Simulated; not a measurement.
# WSiH₃+ (singlet): inputs that go wrong at distance W1–Si2 = 2.595 Å

1 input is run for WSiH₃+ (singlet) as typed; the log has to tell whether the result can be used and what must change.

Computed with an electronic-structure code, Gaussian basis. Level: the settings change from run to run.

## Step 1: What is computed

The geometry derives from a PBE0/def2-TZVP stationary point (not a proven minimum). One bond is set to the value named and the two fragments are kept rigid. No spin-orbit coupling is included. Elements past krypton take def2 core potentials. Outer-core shells of the metal stay frozen.

5 atoms, charge 1, spin multiplicity 1.

Atoms are counted from 1 here; the program's logs count them from 0.

Bond lengths: W1–Si2 2.595 Å, W1–H3 1.670 Å, Si2–H4 1.481 Å, Si2–H5 1.489 Å. Angles: Si2–W1–H3 85.6°, W1–Si2–H4 128.0°, W1–Si2–H5 116.5°, H4–Si2–H5 115.1°.

As a file:

```
atom    x (Å)    y (Å)    z (Å)
  W1   0.0065  -0.0061   0.3714
 Si2   0.0089   0.0020  -2.2236
  H3  -1.2378   1.1012   0.2463
  H4   0.5275   1.0503  -3.1314
  H5  -0.7305  -1.1033  -2.8926
```

## Step 2: Attempt 1

File in.yaml:

```yaml
crystal:
  periodic: [false, false, false]
  atoms:
    - {symbol: W, position_ang: [0.006543, -0.006054, 0.371381]}
    - {symbol: Si, position_ang: [0.008881, 0.002007, -2.223605]}
    - {symbol: H, position_ang: [-1.237796, 1.101205, 0.246294]}
    - {symbol: H, position_ang: [0.527502, 1.050336, -3.131387]}
    - {symbol: H, position_ang: [-0.730489, -1.103329, -2.892643]}
basis:
  gaussian: {orbitals: def2-mTZVP}
total_charge: 1
correlation: {method: fic_mrcisd_q, electrons: outside_noble_gas, active_space: {window: {electrons: 2, orbitals: 2}, states: [{multiplicity: 1, weights: [1, 1]}], root: 2}}
```

Started as:

```console
$ dft run in.yaml --threads 1 --pin off --events-out ev --progress --plain --max-ram 2393MiB
```

What it wrote:

```text
Error: the active space averages no state 2, counted from zero
```

Wall time 0.03 s (1 thread of AMD EPYC 9R45, shared host).

What is wrong: The run was refused. The root asked for lies beyond the states averaged. To mend it, average more states or name a lower root.

## Step 3: Summary

```
attempt                     level    ended                                               cause    time
      1  MRCISD+Q(2,2)/def2-mTZVP  refused  the root asked for lies beyond the states averaged  0.03 s
```

1 refused.
